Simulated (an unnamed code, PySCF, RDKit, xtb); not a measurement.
**GaBSiH4O2: from the formula to a structure**

Given the formula GaBSiH4O2 and nothing else, which arrangement of the atoms is the most stable in the gas at 298.15 K, and what are its properties?

Plan: many cheap relaxations first (GFN2-xTB), then density-functional screening, relaxation at B3LYP-D3(BJ)/def2-SVP, vibrations and a final energy. The numbers are computed, not measured.

7 further runs of the same task are left out: 7 set aside as unsound or not needed.

**1. Possible bonding patterns**

All bonding patterns within simple valence rules are listed by program: one Lewis structure each, at most two rings and one unusual centre or charged pair. O–O, O–halogen and N–halogen bonds and N–N–N chains are not drawn. That gives 81 candidates.

c001 B=[SiH][O][GaH][OH]; c002 O[Si@@H]1B[O][GaH]1; c004 O[SiH2][Ga]1[BH][O]1; c008 O[Si@@H]1[BH][GaH][O]1; c030 O/B=[SiH]\[O][GaH2]; c052 [SiH3][Ga]1[O]B[O]1; c083 O[B]1[SiH2][Ga]1[OH]; c084 B[Si](=O)[GaH][OH]; c092 O/B=[Si](/O)[GaH2]; c108 [OH][Ga]1[BH][SiH2][O]1; c116 [SiH3]B1[O][GaH][O]1; c134 B=[Si](O)[GaH][OH]; c144 O[B]1[GaH][Si@@H]1O; c158 [OH][Ga]1[O]B[SiH2]1; c165 O=[SiH][GaH][BH]O; c197 O/[SiH]=[B]/[GaH][OH]; c198 [BH2][Ga]1[O][Si@@H]1O; c204 [BH2][Ga]([OH])[SiH]=O; c230 B[Si@]1(O)[O][GaH]1; c233 O/[SiH]=B\[O][GaH2]; c236 [OH][GaH][Si@@H]1BO1; c240 [GaH2][O][Si@@H]1BO1; c243 OB[Si@@H]1[O][GaH]1; c256 [OH][Ga]([OH])[B]=[SiH2]; c264 O=[SiH]O[BH][GaH2]; c272 O=B[SiH2][GaH][OH]; c297 O/B=[SiH]/[GaH][OH]; c302 O=BO[SiH2][GaH2]; c303 B[SiH]1[O][GaH][O]1; c332 B=[SiH][Ga]([OH])[OH]; c336 B[Si@@H]1[O][Ga]1[OH]; c345 BO[Si@@H]1[O][GaH]1; c349 [BH2][GaH][Si](=O)O; c365 O/B=[Si](\O)[GaH2]; c369 O[Si@@H]1O[BH][GaH]1; c370 B[O][GaH][SiH]=O; c395 O=[SiH][B](O)[GaH2]; c413 O=[B][GaH][O][SiH3]; c418 [BH]1O[SiH2][O][GaH]1; c440 O=[Si](O)[BH][GaH2]; and 41 more.

Candidates are built by distance geometry, with a force field where one applies, in up to four conformers (letters a to d). 10 starts with atoms placed at random are added, to find patterns that the rules miss.

**2. Cheap relaxation of all starts**

All 163 starts are relaxed the same way. One of them, c084b (enumerated, embedded by distance geometry), in full:

start.xyz

```xyz
9
c084b
B     -0.148850    -1.795242    -0.891709
Ga    -1.252512     0.773271     1.278739
O     -2.983918    -0.808938    -0.821024
O     -1.031743     1.096203     3.204350
Si    -1.709682    -1.047225     0.041604
H      0.247943    -2.875808    -0.619503
H      0.371312    -1.125058    -1.710503
H      0.052760     1.583812     0.698294
H     -0.173565     1.498763     3.474096
```

Command:

```bash
xtb start.xyz --gfn 2 --opt
```

The program printed, shortened:

```text
* xtb version 6.7.1
[...]
          :  # basis functions                  36          :
[...]
          :  # electrons                        26          :
[...]
          :  Hamiltonian                  GFN2-xTB          :
[...]
          :  net charge                          0          :
          :  unpaired electrons                  0          :
[...]
   *** convergence criteria satisfied after 18 iterations ***
[...]
   *** GEOMETRY OPTIMIZATION CONVERGED AFTER 54 ITERATIONS ***
[...]
   *** convergence criteria satisfied after 3 iterations ***
[...]
         ::                     SUMMARY                     ::
         :::::::::::::::::::::::::::::::::::::::::::::::::::::
         :: total energy             -14.446315119538 Eh    ::
         :: gradient norm              0.001307681086 Eh/a0 ::
         :: HOMO-LUMO gap              3.529167335028 eV    ::
         ::.................................................::
         :: SCC energy               -14.533991771654 Eh    ::
         :: -> isotropic ES            0.081971904019 Eh    ::
         :: -> anisotropic ES          0.008475598229 Eh    ::
         :: -> anisotropic XC         -0.012438228584 Eh    ::
         :: -> dispersion             -0.006436417455 Eh    ::
         :: repulsion energy           0.087676652116 Eh    ::
         :: add. restraining           0.000000000000 Eh    ::
         :: total charge               0.000000000000 e     ::
         :::::::::::::::::::::::::::::::::::::::::::::::::::::
[...]
        13        2.0000           -0.3658389              -9.9550 (HOMO)
        14                         -0.2361443              -6.4258 (LUMO)
[...]
          | TOTAL ENERGY              -14.446315119538 Eh   |
          | GRADIENT NORM               0.001307681086 Eh/α |
          | HOMO-LUMO GAP               3.529167335028 eV   |
           -------------------------------------------------
[...]
```

**3. Distinct minima at GFN2-xTB**

161 of the 163 relaxations converged; 35 ended on a minimum already found. 126 distinct structures remain, the lowest 22 here:

```csv
label,start,SMILES after,spin,energy (kcal/mol),note
c655b,drawn,[SiH3][O][BH][O][Ga] ‡,singlet,0.0,bonds changed
c345b,drawn,[BH2][O][SiH2][O][Ga] ‡,singlet,1.7,bonds changed
c902a,drawn,[BH2][O][SiH2][O][Ga] ‡,singlet,4.7,bonds changed
c609b,drawn,[BH][O].[SiH3][O][Ga] ‡,singlet,21.2,fell apart
c609a,drawn,[BH][O].[SiH3][O][Ga] ‡,singlet,21.9,fell apart
c655a,drawn,[H].[SiH3][O][B][O][Ga] ‡,singlet,33.1,loosely bound
c233b,drawn,[OH][SiH2][BH][O][Ga] ‡,singlet,41.4,bonds changed
c598a,drawn,B1O[SiH2][GaH][O]1,singlet,42.0,
c939b,drawn,[OH][BH][SiH2][O][Ga] ‡,singlet,46.8,bonds changed
c543b,drawn,[BH]1[O][SiH][GaH2][O]1 ‡,singlet,47.7,bonds changed
c463a,drawn,[OH][SiH2][BH][O][Ga] ‡,singlet,51.0,bonds changed
c243b,drawn,[OH][BH][SiH2][O][Ga] ‡,singlet,51.1,bonds changed
c418b,drawn,[BH]1O[SiH2][O][GaH]1,singlet,52.6,
c030b,drawn,[OH][BH][SiH2][O][Ga] ‡,singlet,52.7,bonds changed
c198a,drawn,[BH2][SiH]([OH])[O][Ga] ‡,singlet,55.6,bonds changed
c302a,drawn,[B+]1O[SiH2][GaH2-][O]1,singlet,56.4,bonds changed
c657a,drawn,O=B[O][GaH][SiH3],singlet,56.7,
c478b,drawn,[Ga][O][SiH]1[BH2][OH]1 ‡,singlet,57.2,bonds changed
c570b,drawn,[OH][BH][O]1[SiH2][Ga]1 ‡,singlet,58.1,bonds changed
c964a,drawn,[BH]1[O][GaH2][O][SiH]1 ‡,singlet,60.2,bonds changed
c008b,drawn,[H][H].[O][SiH][BH][O][Ga] ‡,singlet,60.8,fell apart
c635b,drawn,[OH][Ga].[O][B][SiH3] ‡,singlet,62.2,fell apart
```

‡ marks the bonded skeleton alone, with all bonds drawn single: no Lewis structure was assigned that passes a check against the bond lengths.

**4. Screening with a density functional**

A choice of the minima (the low ones first, few conformers of a pattern, up to a cap) and the lowest that fell apart get a single point at r2SCAN-D4/def2-SVP on the tight-binding geometry, and one at HF/STO-3G for comparison. The lowest singlets are also tried as triplets at the same geometry (label ending in t). The first, c655b:

input.yaml

```yaml
basis:
  gaussian:
    orbitals: def2-SVP
crystal:
  periodic: [false, false, false]
  atoms:
    - symbol: B
      position_ang: [-0.961525, 0.418217, 1.473573]
    - symbol: Ga
      position_ang: [-3.660202, 0.284020, 3.010989]
    - symbol: O
      position_ang: [-0.776345, -0.453746, 0.471597]
    - symbol: O
      position_ang: [-2.094885, 0.404276, 2.179065]
    - symbol: Si
      position_ang: [0.075130, -1.019366, -0.761825]
    - symbol: H
      position_ang: [0.397919, -2.403275, -0.408572]
    - symbol: H
      position_ang: [-0.812793, -0.920480, -1.922158]
    - symbol: H
      position_ang: [1.304263, -0.253346, -0.998175]
    - symbol: H
      position_ang: [-0.100287, 1.199761, 1.714395]
output: {orbitals: {seedname: orbitals}}
total_charge: 0
scf:
  lower_state_search: off
hamiltonian:
  xc: r2scan
  dispersion: d4
magnetization:
  spin_polarized: false
```

Command:

```bash
dft run input.yaml --threads 2 --pin off --max-ram 4350MiB --events-out events.jsonl --progress --plain --runs-dir runs
```

The program printed, shortened:

```text
Warning: RAYON_NUM_THREADS=2 ignored (pool sized by the plan → 2); use --threads N
Functional definition: r2SCAN
  name "r2SCAN"
[...]
1223 factors; their error is unknown
[...]
mean field -65078.91594794 eV, -2391.6060490133 hartree, gradient 3.1e-6 eV, S^2 0.000000; 0 other end points of the search recorded, 0 dependent functions left out
reference -65078.91596066 eV, -2391.6060494806 hartree; 35, 35 occupied and 77, 77 virtual orbitals, 1223 factors
Total energy: -65078.96675743 eV, -2391.6079162275 hartree
Checks for a lower state left out: stability, starts, cluster_reference, orbital_swaps, neighbouring_geometries, increment
```

Run time: 1.4 s. Hardware: 2 threads of Intel Xeon 6975P-C (Granite Rapids), shared host.

Relative energies in kcal/mol, each column from its lowest structure that stays in one piece:

```csv
label,SMILES,spin,GFN2-xTB,HF/STO-3G,r2SCAN-D4/def2-SVP
c655b,[SiH3][O][BH][O][Ga] ‡,singlet,0.0,0.0,0.0
c345b,[BH2][O][SiH2][O][Ga] ‡,singlet,1.7,28.5,8.0
c902a,[BH2][O][SiH2][O][Ga] ‡,singlet,4.7,39.7,11.9
c609b,[BH][O].[SiH3][O][Ga] ‡,singlet,21.2,68.4,35.6
c655a,[H].[SiH3][O][B][O][Ga] ‡,singlet,33.1,90.7,45.2
c655bt,[SiH3][O][BH][O][Ga] ‡,triplet,–,–,83.6
c345bt,[BH2][O][SiH2][O][Ga] ‡,triplet,–,–,94.3
```

‡ marks the bonded skeleton alone, with all bonds drawn single: no Lewis structure was assigned that passes a check against the bond lengths.

**5. Patterns that tight binding lost**

Some ordinary bonding patterns rearranged or fell apart under GFN2-xTB. Their starts are relaxed at r2SCAN-D4/def2-SVP instead (label ending in r). The first, c008ar:

input.yaml

```yaml
crystal:
  periodic: [false, false, false]
  atoms:
    - {symbol: B, position_ang: [-0.480471, -2.349693, -0.575442]}
    - {symbol: Ga, position_ang: [-1.302577, -0.873271, 0.574495]}
    - {symbol: O, position_ang: [-0.446443, -1.146173, -3.417915]}
    - {symbol: O, position_ang: [-1.777557, -0.150877, -1.199875]}
    - {symbol: Si, position_ang: [-0.265647, -0.837300, -1.765905]}
    - {symbol: H, position_ang: [-0.841849, -0.294676, -3.806915]}
    - {symbol: H, position_ang: [0.922848, -0.045785, -1.514212]}
    - {symbol: H, position_ang: [-0.084468, -3.352306, -0.293647]}
    - {symbol: H, position_ang: [-1.660034, 0.192475, 1.809391]}
basis:
  gaussian: {orbitals: def2-SVP}
hamiltonian: {xc: {name: r2SCAN}, dispersion: d4}
scf: {lower_state_search: "off"}
relax: {f_tol: 0.01}
output: {orbitals: {seedname: orbitals}}
```

Command:

```bash
dft run input.yaml --threads 2 --pin off --max-ram 4350MiB --events-out events.jsonl --progress --plain --runs-dir runs
```

The program printed, shortened:

```text
Warning: RAYON_NUM_THREADS=2 ignored (pool sized by the plan → 2); use --threads N
[...]
[... 2 set-up lines as earlier in the session ...]
[...]
1223 factors; their error is unknown
[...]
mean field -65074.67811062 eV, -2391.4503113641 hartree, gradient 2.1e-6 eV, S^2 0.000000; 0 other end points of the search recorded, 0 dependent functions left out
[...]
reference -65074.67812276 eV, -2391.4503118103 hartree; 35, 35 occupied and 77, 77 virtual orbitals, 1223 factors
[...]
Atom 5 at    -1.153703    -0.181539    -3.691367 Å, force     0.000125    -0.000671     0.001727 eV/Å
Atom 6 at     1.235011    -0.515493    -2.440958 Å, force    -0.001757    -0.001089     0.001597 eV/Å
Atom 7 at     0.436768    -3.052191     0.079369 Å, force    -0.000045    -0.001687     0.000579 eV/Å
Atom 8 at    -2.749709    -0.254665     1.214724 Å, force    -0.000445    -0.000186     0.000323 eV/Å
Dipole moment:    -0.125571    -0.075123    -0.089817 e Å
Checks for a lower state left out: stability, starts, cluster_reference, orbital_swaps, neighbouring_geometries, increment
```

It took 39 s on 2 threads of Intel Xeon 6975P-C (Granite Rapids), shared host.

Energies at r2SCAN-D4/def2-SVP after that relaxation, from the lowest structure of the screen (which was not relaxed at this level):

```csv
label,SMILES,spin,energy (kcal/mol)
c008ar,[OH][SiH]1[BH][GaH][O]1 ‡,singlet,72.4
c083ar,O[B]1[SiH2][Ga]1[OH],singlet,87.6
c084ar,B[Si](=O)[GaH][OH],singlet,111.0
```

‡ marks the bonded skeleton alone, with all bonds drawn single: no Lewis structure was assigned that passes a check against the bond lengths.

**6. Relaxing the best candidates**

3 candidates are relaxed at B3LYP-D3(BJ)/def2-SVP (chosen among the lowest in one piece). The first, c655b:

input.yaml

```yaml
crystal:
  periodic: [false, false, false]
  atoms:
    - symbol: B
      position_ang: [-0.961525, 0.418217, 1.473573]
    - symbol: Ga
      position_ang: [-3.660202, 0.284020, 3.010989]
    - symbol: O
      position_ang: [-0.776345, -0.453746, 0.471597]
    - symbol: O
      position_ang: [-2.094885, 0.404276, 2.179065]
    - symbol: Si
      position_ang: [0.075130, -1.019366, -0.761825]
    - symbol: H
      position_ang: [0.397919, -2.403275, -0.408572]
    - symbol: H
      position_ang: [-0.812793, -0.920480, -1.922158]
    - symbol: H
      position_ang: [1.304263, -0.253346, -0.998175]
    - symbol: H
      position_ang: [-0.100287, 1.199761, 1.714395]
basis:
  gaussian: {orbitals: def2-SVP}
hamiltonian: {xc: {name: B3LYP}, dispersion: d3bj}
scf: {lower_state_search: "off"}
relax: {f_tol: 0.003}
```

Command:

```bash
dft run input.yaml --threads 2 --pin off --max-ram 4350MiB --events-out events.jsonl --progress --plain --runs-dir runs
```

The program printed, shortened:

```text
Warning: RAYON_NUM_THREADS=2 ignored (pool sized by the plan → 2); use --threads N
[...]
Functional definition: B3LYP
  name "B3LYP"
[...]
1167 factors; integrals over basis functions are off by at most 5.2e-4 eV
[...]
mean field -65084.68518113 eV, -2391.8180644223 hartree, gradient 5.1e-6 eV, S^2 0.000000; 0 other end points of the search recorded, 0 dependent functions left out
[...]
Atom 5 at     0.352417    -2.451725    -0.450195 Å, force    -0.000007    -0.000055     0.000044 eV/Å
Atom 6 at    -0.730701    -0.925555    -1.994165 Å, force    -0.000005    -0.000088    -0.000128 eV/Å
Atom 7 at     1.231710    -0.199694    -0.747201 Å, force     0.000145    -0.000108    -0.000066 eV/Å
Atom 8 at     0.035216     1.208781     1.482613 Å, force    -0.000180    -0.000045     0.000225 eV/Å
Dipole moment:    -0.221383    -0.136486     0.020218 e Å
Checks for a lower state left out: stability, starts, cluster_reference, orbital_swaps, neighbouring_geometries, increment
```

Run time: 29 s. Hardware: 2 threads of Intel Xeon 6975P-C (Granite Rapids), shared host.

Energy change by step (eV): 0.0000, -0.1281, -0.1540, -0.1702, -0.1821, -0.1902, -0.1966, -0.1970, -0.1977, -0.1984, -0.1988, -0.1996, -0.1999, -0.2000, -0.2001, -0.2001, -0.2001, -0.2001, -0.2001.

After the run. Bond lengths: B1–O3 1.376 Å, B1–O4 1.344 Å, Ga2–O4 1.847 Å, O3–Si5 1.671 Å, Si5–H6 1.489 Å, Si5–H7 1.489 Å, Si5–H8 1.491 Å, B1–H9 1.216 Å. Some angles: B1–O3–Si5 133.5°, O3–B1–O4 120.1°, B1–O4–Ga2 142.2°, O3–B1–H9 119.2°, O4–B1–H9 120.7°, O3–Si5–H6 108.7°, O3–Si5–H7 108.7°, O3–Si5–H8 111.0°, H6–Si5–H7 109.1°, H6–Si5–H8 109.6°.

**7. Ranking at B3LYP-D3(BJ)/def2-SVP**

```csv
label,spin,r2SCAN-D4/def2-SVP (kcal/mol),"B3LYP-D3(BJ)/def2-SVP, relaxed (kcal/mol)",time,note
c655b,singlet,0.0,0.0,29 s,
c345b,singlet,8.0,8.0,28 s,
c902a,singlet,11.9,8.0,68 s,same minimum as c345b
```

c655b: Bond lengths: B1–O3 1.376 Å, B1–O4 1.344 Å, Ga2–O4 1.847 Å, O3–Si5 1.671 Å, Si5–H6 1.489 Å, Si5–H7 1.489 Å, Si5–H8 1.491 Å, B1–H9 1.216 Å. Some angles: B1–O3–Si5 133.5°, O3–B1–O4 120.1°, B1–O4–Ga2 142.2°, O3–B1–H9 119.2°, O4–B1–H9 120.7°, O3–Si5–H6 108.7°, O3–Si5–H7 108.7°, O3–Si5–H8 111.0°, H6–Si5–H7 109.1°, H6–Si5–H8 109.6°.

c345b: Bond lengths: B1–O3 1.346 Å, Ga2–O4 1.830 Å, O3–Si5 1.691 Å, O4–Si5 1.637 Å, B1–H6 1.210 Å, B1–H7 1.215 Å, Si5–H8 1.485 Å, Si5–H9 1.488 Å. Some angles: B1–O3–Si5 133.1°, Ga2–O4–Si5 164.9°, O3–Si5–O4 109.0°, O3–B1–H6 118.3°, O3–B1–H7 120.5°, O3–Si5–H8 105.8°, O3–Si5–H9 108.1°, O4–Si5–H8 111.0°, O4–Si5–H9 111.2°, H6–B1–H7 121.2°.

c902a: Bond lengths: B1–O3 1.346 Å, Ga2–O4 1.830 Å, O3–Si5 1.691 Å, O4–Si5 1.637 Å, B1–H6 1.215 Å, B1–H7 1.210 Å, Si5–H8 1.488 Å, Si5–H9 1.485 Å. Some angles: B1–O3–Si5 133.1°, Ga2–O4–Si5 165.1°, O3–Si5–O4 109.0°, O3–B1–H6 120.5°, O3–B1–H7 118.3°, O3–Si5–H8 108.1°, O3–Si5–H9 105.8°, O4–Si5–H8 111.2°, O4–Si5–H9 111.0°, H6–B1–H7 121.2°.

**8. Are they minima? Harmonic frequencies**

The lowest few in one piece go on as finalists. Harmonic vibrations at B3LYP-D3(BJ)/def2-SVP test each finalist and give the zero-point energy and the thermal terms. The first, c655b:

input.yaml

```yaml
crystal:
  periodic: [false, false, false]
  atoms:
    - symbol: B
      position_ang: [-0.945866, 0.491370, 1.462317]
    - symbol: Ga
      position_ang: [-3.594989, 0.001902, 2.835370]
    - symbol: O
      position_ang: [-1.023540, -0.513044, 0.525203]
    - symbol: O
      position_ang: [-1.945709, 0.672225, 2.341886]
    - symbol: Si
      position_ang: [-0.007263, -1.028198, -0.696939]
    - symbol: H
      position_ang: [0.352417, -2.451725, -0.450195]
    - symbol: H
      position_ang: [-0.730701, -0.925555, -1.994165]
    - symbol: H
      position_ang: [1.231710, -0.199694, -0.747201]
    - symbol: H
      position_ang: [0.035216, 1.208781, 1.482613]
basis:
  gaussian: {orbitals: def2-SVP}
total_charge: 0
hamiltonian: {xc: {name: B3LYP}, dispersion: d3bj}
scf: {lower_state_search: off}
phonons: {}
```

Command:

```bash
dft run input.yaml --threads 2 --pin off --max-ram 4350MiB --events-out events.jsonl --progress --plain --runs-dir runs
```

The program printed, shortened:

```text
Warning: RAYON_NUM_THREADS=2 ignored (pool sized by the plan → 2); use --threads N
[... 2 set-up lines as earlier in the session ...]
[...]
1173 factors; integrals over basis functions are off by at most 2.6e-4 eV
[...]
mean field -65084.87169371 eV, -2391.8249186333 hartree, gradient 6.6e-6 eV, S^2 0.000000; 0 other end points of the search recorded, 0 dependent functions left out
[...]
Atom 7 at     1.231710    -0.199694    -0.747201 Å, force     0.000130    -0.000110    -0.000110 eV/Å
Atom 8 at     0.035216     1.208781     1.482613 Å, force    -0.000172    -0.000036     0.000203 eV/Å
Dipole moment:    -0.221384    -0.136485     0.020220 e Å
Vibrations: 21.24 53.13 83.57 147.26 151.37 435.84 535.31 719.36 738.83 843.28 922.79 954.52 962.79 987.93 1134.21 1230.82 1405.73 2228.93 2238.05 2241.91 2549.93 cm⁻¹, zero-point energy 1.276219 eV
Checks for a lower state left out: stability, starts, cluster_reference, orbital_swaps, neighbouring_geometries, increment
```

Wall time 73 s (2 threads of Intel Xeon 6975P-C (Granite Rapids), shared host).

**9. Zero-point energy and free-energy terms**

At 298.15 K and 1 atm, ideal gas, rigid rotor and harmonic oscillator:

```csv
label,SMILES,spin,point group,lowest mode (cm⁻¹),zero-point (kcal/mol),G − E (kcal/mol)
c655b,[SiH3][O][BH][O][Ga] ‡,singlet,Cs,21,29.4,7.3
c345b,[BH2][O][SiH2][O][Ga] ‡,singlet,C1,32,29.8,7.6
```

Chiral structures get −RT ln 2 for their mirror image.

‡ marks the bonded skeleton alone, with all bonds drawn single: no Lewis structure was assigned that passes a check against the bond lengths.

**10. Last filter: a higher level**

Single points at CCSD(T)/def2-SVP + MP2/def2-TZVPP - MP2/def2-SVP on the refined geometries decide the order.

c655b, CCSD(T)/def2-SVP:

input.yaml

```yaml
crystal:
  periodic: [false, false, false]
  atoms:
    - {symbol: B, position_ang: [-0.945866, 0.491370, 1.462317]}
    - {symbol: Ga, position_ang: [-3.594989, 0.001902, 2.835370]}
    - {symbol: O, position_ang: [-1.023540, -0.513044, 0.525203]}
    - {symbol: O, position_ang: [-1.945709, 0.672225, 2.341886]}
    - {symbol: Si, position_ang: [-0.007263, -1.028198, -0.696939]}
    - {symbol: H, position_ang: [0.352417, -2.451725, -0.450195]}
    - {symbol: H, position_ang: [-0.730701, -0.925555, -1.994165]}
    - {symbol: H, position_ang: [1.231710, -0.199694, -0.747201]}
    - {symbol: H, position_ang: [0.035216, 1.208781, 1.482613]}
basis:
  gaussian:
    orbitals: def2-SVP
total_charge: 0
correlation:
  method: ccsd_t
  frozen_orbitals: {H: 0, Si: 5, O: 1, B: 1, Ga: 9}
```

Command:

```bash
dft run input.yaml --threads 2 --pin off --max-ram 4350MiB --events-out events.jsonl --progress --plain --runs-dir runs
```

The program printed, shortened:

```text
Warning: RAYON_NUM_THREADS=2 ignored (pool sized by the plan → 2); use --threads N
Functional definition: HF
  name "HF"
[...]
1085 factors; integrals over basis functions are off by at most 1.1e-3 eV
[...]
mean field -64997.88688470 eV, -2388.6282858626 hartree, gradient 7.5e-7 eV, S^2 0.000000; 0 other end points of the search recorded, 0 dependent functions left out
17 core orbitals not correlated: weight in the atoms' cores, before any rotation towards them, 1.000 or more for the frozen orbitals, at most 0.000 for the correlated occupied ones
reference -64997.88688470 eV, -2388.6282858626 hartree; 18, 18 occupied and 77, 77 virtual orbitals, 1085 factors
second order -19.98044827 eV of doubles, -0.00000000 eV of singles
cycle   1  -19.91556025 eV  change    6.5e-2 eV  update   1.4e-1
[...]
cycle  10  -20.78042458 eV  change   -1.1e-5 eV  update   1.8e-5
perturbative correction -0.59292590 eV, -0.0217896251 hartree
Total energy: -65019.26023518 eV, -2389.4137420055 hartree
```

It took 7.8 s on 2 threads of Intel Xeon 6975P-C (Granite Rapids), shared host.

**11. c655b at MP2/def2-TZVPP**

input.yaml

```yaml
crystal:
  periodic: [false, false, false]
  atoms:
    - symbol: B
      position_ang: [-0.945866, 0.491370, 1.462317]
    - symbol: Ga
      position_ang: [-3.594989, 0.001902, 2.835370]
    - symbol: O
      position_ang: [-1.023540, -0.513044, 0.525203]
    - symbol: O
      position_ang: [-1.945709, 0.672225, 2.341886]
    - symbol: Si
      position_ang: [-0.007263, -1.028198, -0.696939]
    - symbol: H
      position_ang: [0.352417, -2.451725, -0.450195]
    - symbol: H
      position_ang: [-0.730701, -0.925555, -1.994165]
    - symbol: H
      position_ang: [1.231710, -0.199694, -0.747201]
    - symbol: H
      position_ang: [0.035216, 1.208781, 1.482613]
basis:
  gaussian:
    orbitals: def2-TZVPP
correlation:
  method: mp2
  frozen_orbitals: {H: 0, Si: 5, O: 1, B: 1, Ga: 9}
```

Command:

```bash
dft run input.yaml --threads 2 --pin off --max-ram 4350MiB --events-out events.jsonl --progress --plain --runs-dir runs
```

The program printed, shortened:

```text
Warning: RAYON_NUM_THREADS=2 ignored (pool sized by the plan → 2); use --threads N
[... 2 set-up lines as earlier in the session ...]
[...]
1470 factors; integrals over basis functions are off by at most 7.6e-4 eV
[...]
mean field -65013.41550632 eV, -2389.1989521813 hartree, gradient 9.4e-6 eV, S^2 0.000000; 0 other end points of the search recorded, 0 dependent functions left out
17 core orbitals not correlated: weight in the atoms' cores, before any rotation towards them, 1.000 or more for the frozen orbitals, at most 0.000 for the correlated occupied ones
reference -65013.41550632 eV, -2389.1989521813 hartree; 18, 18 occupied and 204, 204 virtual orbitals, 1470 factors
second order -24.10383062 eV of doubles, -0.00000000 eV of singles
Total energy: -65037.51933693 eV, -2390.0847516183 hartree
```

Run time: 4.8 s. Hardware: 2 threads of Intel Xeon 6975P-C (Granite Rapids), shared host.

[end of part 1 of 2]
